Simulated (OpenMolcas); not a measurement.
# [VCl5O]3− ([VOCl5]3-), step by step

Aim: a series of 10 runs (ROHF/ANO-RCC-MB, CASSCF(5,7)/ANO-RCC-VDZP, CASPT2(5,7)/ANO-RCC-VDZP, SC-NEVPT2(5,7)/ANO-RCC-VDZP, MC-PDFT[ftPBE](5,7)/ANO-RCC-VDZP) of Cl5OV. 

Program for the calculation: OpenMolcas 26.06.

1 further run of the same task is left out (it didn't finish).

## (1) Starting point

[VCl5O]3− has 7 atoms, charge -3, and is taken as a doublet. As SMILES, `[O]=[V-3]([Cl])([Cl])([Cl])([Cl])[Cl]`. Geometry: a GFN2-xTB relaxation, a rough one for these elements and not checked as a minimum.

Bond lengths: V1–O2 1.522 Å, V1–Cl3 2.359 Å, V1–Cl4 2.402 Å, V1–Cl5 2.398 Å, V1–Cl6 2.402 Å, V1–Cl7 2.399 Å. Some angles: O2–V1–Cl3 179.7°, O2–V1–Cl4 92.3°, O2–V1–Cl5 92.6°, O2–V1–Cl6 92.4°, O2–V1–Cl7 92.5°, Cl3–V1–Cl4 87.5°, Cl3–V1–Cl5 87.7°, Cl3–V1–Cl6 87.5°, Cl3–V1–Cl7 87.7°, Cl4–V1–Cl5 175.1°.

## (2) The energy at ROHF/ANO-RCC-MB (DKH2) (run 1)

File mol.xyz:

```xyz
7

V     -0.000560    -0.001850     0.177340
O     -0.003860    -0.013990     1.699540
Cl     0.013540     0.024260    -2.181720
Cl     2.400040    -0.004800     0.086440
Cl    -2.396200    -0.004360     0.065200
Cl    -0.006290     2.398500     0.097540
Cl    -0.006670    -2.397760     0.055640
```

File step1.inp:

```
>>> EXPORT MOLCAS_PRINT=2
&gateway
coord=mol.xyz
basis=ANO-RCC-MB
group=NoSym
&seward
&scf
uhf
charge=-3
spin=2
prorbitals=1 1
&rasscf
fileorb=$Project.UnaOrb
spin=2
nactel=1 0 0
inactive=59
ras2=1
outorbitals=Canonical
orblisting=Nothing
```

The run is started by

```
export MOLCAS_MEM=1860
pymolcas step1.inp > step1.log
```

What it wrote:

```text
--- Start Module: gateway ---
[...]
--- Stop Module: gateway /rc=_RC_ALL_IS_WELL_ ---
[...]
      Basis functions           68
[...]
--- Start Module: scf ---
[...]
       Convergence after  37 Iterations
[...]
::    Total SCF energy                              -3327.5182900004
[...]
      Total spin, S                                     0.7769515924
[...]
--- Stop Module: scf /rc=_RC_ALL_IS_WELL_ ---
[...]
--- Start Module: rasscf ---
[...]
      Number of active orbitals                  1
[...]
      Spin quantum number                      0.5
[...]
      Active orbitals                            1
[...]
      Number of CSFs                             1
[...]
      Number of root(s) required                 1
[...]
      Convergence after 14 iterations
[...]
      printout of CI-coefficients larger than  0.05 for root  1
      energy=   -3327.502222
      conf/sym  1     Coeff  Weight
             1  u   1.00000 1.00000
      Natural orbitals and occupation numbers for root  1
      sym 1:   1.000000
      ************************************************************************************************************************
      *                                                    Final results                                                     *
[...]
::    RASSCF root number  1 Total energy:  -3327.50222212
[...]
      Total electronic charge=  119.000000
      Total            charge=   -3.000000
[...]
      Dipole Moment (debye):
      Origin of the operator (angstrom)=    0.0003    0.0010   -0.1217
                   X= -2.1429E-02               Y= -2.2812E-02               Z=  1.0136E+00           Total=  1.0141E+00
      Center of Charge (angstrom)
[...]
--- Stop Module: rasscf /rc=_RC_ALL_IS_WELL_ ---
[...]
```

It took 18 s on 1 thread of Arm Neoverse V2, shared host; peak memory 0.46 GiB.

## (3) The excited states at CASSCF(5,7)/ANO-RCC-VDZP (DKH2, RICD fitting, 10 states averaged) (run 2)

mol.xyz is that of step 2.

File step2.inp:

```
* Cl5OV CASSCF
>>> EXPORT MOLCAS_PRINT=2

&GATEWAY
 Coord=mol.xyz
 Basis=ANO-RCC-MB
 Group=NoSym

&SEWARD

&RASSCF
 FileOrb=$CurrDir/step1.RasOrb
 Alter=2
 1 43 58
 1 44 59
 Spin=2
 Nactel=5 0 0
 Inactive=57
 Ras2=7
 CIRoot=10 10 1
 OrbListing=Nothing
>>> COPY $Project.RunFile RUNFIL1
>>> COPY $Project.RasOrb INPORB

&GATEWAY
 Coord=mol.xyz
 Basis=ANO-RCC-VDZP
 Group=NoSym
 RICD

&SEWARD
>>> COPY $Project.RunFile RUNFIL2

&EXPBAS

&RASSCF
 FileOrb=$Project.ExpOrb
 Spin=2
 Nactel=5 0 0
 Inactive=57
 Ras2=7
 CIRoot=10 10 1
 OrbListing=Nothing
 OrbAppear=Compact
```

The run is started by

```
export MOLCAS_MEM=1860
pymolcas step2.inp > step2.log
```

What it wrote:

```text
[...]
      Basis functions           68
[...]
      Number of active orbitals                  7
[...]
      Spin quantum number                      0.5
[...]
      Active orbitals                            7
[...]
      Number of CSFs                           490
[...]
      Number of root(s) required                10
[...]
      Convergence after 13 iterations
[...]
      Natural orbitals and occupation numbers for root  1
      sym 1:   1.872413   1.872434   0.997434   0.127416   0.127396   0.001510   0.001397
      Natural orbitals and occupation numbers for root  2
      sym 1:   1.870215   1.870239   0.004778   0.129596   0.129574   0.993903   0.001694
      Natural orbitals and occupation numbers for root  3
      sym 1:   1.926843   1.806394   0.045241   1.022037   0.176427   0.022550   0.000507
[...]
::    RASSCF root number  1 Total energy:  -3327.61525829
::    RASSCF root number  2 Total energy:  -3327.55693807
[...]
      Basis functions          138
[...]
      Convergence after 19 iterations
[...]
      Natural orbitals and occupation numbers for root  7
      sym 1:   1.465712   1.536132   0.978871   0.462590   0.535337   0.006460   0.014897
      Natural orbitals and occupation numbers for root  8
      sym 1:   1.568746   1.594989   0.536520   0.403323   0.432449   0.168180   0.295794
      Natural orbitals and occupation numbers for root  9
      sym 1:   1.505729   1.502367   0.972838   0.492745   0.497236   0.026430   0.002656
      Natural orbitals and occupation numbers for root 10
      sym 1:   1.853919   1.139563   1.658437   0.090394   0.151339   0.098362   0.007987
[...]
::    RASSCF root number  7 Total energy:  -3327.65906900
::    RASSCF root number  8 Total energy:  -3327.65368338
::    RASSCF root number  9 Total energy:  -3327.64096569
::    RASSCF root number 10 Total energy:  -3327.64045663
[...]
```

It took 57 s on 1 thread of Arm Neoverse V2, shared host; peak memory 0.45 GiB.

The roots found:

```
excited state  energy (eV)
            1        1.304
            2        2.348
            3        2.352
            4        4.146
            5        4.547
            6        4.646
            7        4.793
            8        5.139
            9        5.153
```

Runs 3 to 4 aren't shown in full; the table further down has their settings and results.

## (4) The vertical excitations at SC-NEVPT2(5,7)/ANO-RCC-VDZP (DKH2, RICD fitting, pt2 variant QD-SC-NEVPT2, 10 states averaged) (run 5)

mol.xyz is that of step 3.

File step5.input:

```
* Cl5OV NEVPT2
>>> EXPORT MOLCAS_PRINT=2

&GATEWAY
  Coord = mol.xyz
  Basis = ANO-RCC-VDZP
  Group = NoSym
  RICD

&SEWARD

&RASSCF
  FileOrb = $CurrDir/step2.RasOrb
  Spin = 2
  Nactel = 5 0 0
  Inactive = 57
  Ras2 = 7
  CIRoot = 10 10 1
  OrbListing = Nothing
  OrbAppear = Compact

&CASPT2
  SC-NEVPT2
  Multistate = all

&RASSI
  NrOfJobIphs = 1 all
  IphNames
  JOBMIX
  EJob
```

The run is started by

```
export MOLCAS_MEM=1860
pymolcas step5.input > step5.log
```

What it wrote:

```text
--- Start Module: gateway ---
[...]
      Basis functions          138
[...]
      Number of active orbitals                  7
[...]
      Spin quantum number                      0.5
[...]
      Active orbitals                            7
[...]
      Number of CSFs                           490
[...]
      Number of root(s) required                10
[...]
      Convergence after  5 iterations
[...]
      Natural orbitals and occupation numbers for root  1
      sym 1:   1.866764   1.866590   0.995998   0.133097   0.133270   0.002247   0.002033
      Natural orbitals and occupation numbers for root  2
      sym 1:   1.865458   1.865277   0.006708   0.134420   0.134553   0.991176   0.002407
      Natural orbitals and occupation numbers for root  3
      sym 1:   1.770364   1.932956   0.043349   0.205748   1.017684   0.029285   0.000614
[...]
      Natural orbitals and occupation numbers for root  7
      sym 1:   1.465080   1.536759   0.978883   0.462005   0.535927   0.006481   0.014864
      Natural orbitals and occupation numbers for root  8
      sym 1:   1.569002   1.594750   0.536481   0.403654   0.432101   0.168189   0.295823
      Natural orbitals and occupation numbers for root  9
      sym 1:   1.505671   1.502412   0.972336   0.493244   0.497277   0.026406   0.002654
      Natural orbitals and occupation numbers for root 10
      sym 1:   1.853865   1.139621   1.658296   0.090512   0.151321   0.098386   0.008000
[...]
::    RASSCF root number  1 Total energy:  -3327.82981743
::    RASSCF root number  2 Total energy:  -3327.78189964
[...]
--- Start Module: caspt2 ---
[...]
::    RASSI State    7     Total energy:   -3328.89777655263333
::    RASSI State    8     Total energy:   -3328.89599214510235
::    RASSI State    9     Total energy:   -3328.89395326844897
::    RASSI State   10     Total energy:   -3328.89182128342418
[...]
```

It took 82 s on 1 thread of Arm Neoverse V2, shared host; peak memory 0.28 GiB.

The roots found:

```csv
excited state,energy (eV),strength
1,1.514,0.0000
2,2.317,0.0001
3,2.320,0.0001
4,4.646,0.0000
5,5.383,0.0000
6,5.427,0.0000
7,5.476,0.0004
8,5.531,0.0000
9,5.589,0.0000
```

Runs 6 to 9 aren't shown in full; the table further down has their settings and results.

## (5) A single-point energy at SC-NEVPT2(5,7)/ANO-RCC-VDZP (DKH2, RICD fitting, pt2 variant SC-NEVPT2) (run 10)

mol.xyz is that of step 4.

File step10.inp:

```
&GATEWAY
Coord = mol.xyz
Basis = ANO-RCC-VDZP
Group = NoSym
RICD
&SEWARD
&RASSCF
FileOrb = $CurrDir/step2.RasOrb
Spin = 2
Nactel = 5 0 0
Inactive = 57
Ras2 = 7
OrbListing = Nothing
OrbAppear = Compact
&CASPT2
SC-NEVPT2
```

The run is started by

```
export MOLCAS_MEM=1860
pymolcas step10.inp > step10.log
```

What it wrote:

```text
--- Start Module: gateway ---
[...]
      Basis functions          138
[...]
      Number of active orbitals                  7
[...]
      Spin quantum number                      0.5
[...]
      Active orbitals                            7
[...]
      Number of CSFs                           490
[...]
      Number of root(s) required                 1
[...]
      Convergence after 45 iterations
[...]
      printout of CI-coefficients larger than  0.05 for root  1
      energy=   -3327.856824
      conf/sym  1111111     Coeff  Weight
             1  22u0000   0.93608 0.87624
             6  u2du000  -0.08970 0.00805
            17  02u2000   0.15023 0.02257
            24  2ud0u00   0.08968 0.00804
            48  ududu00  -0.06841 0.00468
            54  uuddu00  -0.10101 0.01020
[...]
      Natural orbitals and occupation numbers for root  1
      sym 1:   1.878026   1.878056   1.000000   0.115797   0.115767   0.006177   0.006177
      ************************************************************************************************************************
      *                                                    Final results                                                     *
[...]
::    RASSCF root number  1 Total energy:  -3327.85682434
[...]
      Total electronic charge=  119.000000
      Total            charge=   -3.000000
[...]
      Dipole Moment (debye):
      Origin of the operator (angstrom)=    0.0003    0.0010   -0.1217
                   X= -2.5085E-02               Y= -3.0128E-02               Z=  1.8904E+00           Total=  1.8908E+00
      Center of Charge (angstrom)
[...]
      E2 (Variational):          -1.2442301531
[...]
      E2 (Variational):          -1.2416282470
      Total energy:           -3329.0984525843
[...]
      Reference weight:           0.68526
[...]
::    SC-NEVPT2 Root  1     Total energy:  -3329.09845258
[...]
```

It took 65 s on 1 thread of Arm Neoverse V2, shared host; peak memory 0.22 GiB.

## (6) Overview of the runs

```
run                                                                                                                    level  integral approximation       task     partner   energy (Eh)  wall time
  1                                                                                                   ROHF/ANO-RCC-MB (DKH2)                    none     energy        base  -3327.502222       18 s
  2                                                        CASSCF(5,7)/ANO-RCC-VDZP (DKH2, RICD fitting, 10 states averaged)                    RICD    excited        base  -3327.829816       57 s
  3                                      CASSCF(5,7)/ANO-RCC-VDZP (DKH2, RICD fitting, multiplet size 2, 10 states averaged)                    RICD  magnetism        base  -3327.829817       28 s
  4  CASPT2(5,7)/ANO-RCC-VDZP (DKH2, RICD fitting, ipea shift 0.25 Eh, multiplet size 2, pt2 variant MS, 10 states averaged)                    RICD  magnetism        base  -3329.116613      2 min
  5                           SC-NEVPT2(5,7)/ANO-RCC-VDZP (DKH2, RICD fitting, pt2 variant QD-SC-NEVPT2, 10 states averaged)                    RICD    excited        base  -3329.097218       82 s
  6                                                MC-PDFT[ftPBE](5,7)/ANO-RCC-VDZP (DKH2, RICD fitting, 10 states averaged)                    RICD    excited        base  -3332.212789       53 s
  7                                        CASPT2(5,7)/ANO-RCC-VDZP (DKH2, RICD fitting, ipea shift 0.25 Eh, pt2 variant SS)                    RICD     energy  other spin  -3328.946170       95 s
  8                                                  SC-NEVPT2(5,7)/ANO-RCC-VDZP (DKH2, RICD fitting, pt2 variant SC-NEVPT2)                    RICD     energy  other spin  -3328.930419       84 s
  9                                        CASPT2(5,7)/ANO-RCC-VDZP (DKH2, RICD fitting, ipea shift 0.25 Eh, pt2 variant SS)                    RICD     energy        base  -3329.112693       68 s
 10                                                  SC-NEVPT2(5,7)/ANO-RCC-VDZP (DKH2, RICD fitting, pt2 variant SC-NEVPT2)                    RICD     energy        base  -3329.098453       65 s
```

## (7) Outcome

| quantity | value |
| --- | --- |
| run 10, SC-NEVPT2(5,7)/ANO-RCC-VDZP: total energy | -3329.09845 Eh |
| vertical energy of the quartet above the doublet, CASPT2(5,7)/ANO-RCC-VDZP | 4.531 eV |
| vertical energy of the quartet above the doublet, SC-NEVPT2(5,7)/ANO-RCC-VDZP | 4.572 eV |

At CASPT2(5,7)/ANO-RCC-VDZP: at this shape the quartet lies 4.53 eV (437 kJ/mol) above the doublet. For an anion a state so high probably lies above electron detachment. At SC-NEVPT2(5,7)/ANO-RCC-VDZP: at this shape the quartet lies 4.57 eV (441 kJ/mol) above the doublet. In run 1 the basis is minimal, so the values are rough. All runs together took 11 min, the longest 2 min.

A small anion of this charge may not be bound in the gas phase; the finite basis can hold electrons that would leave.
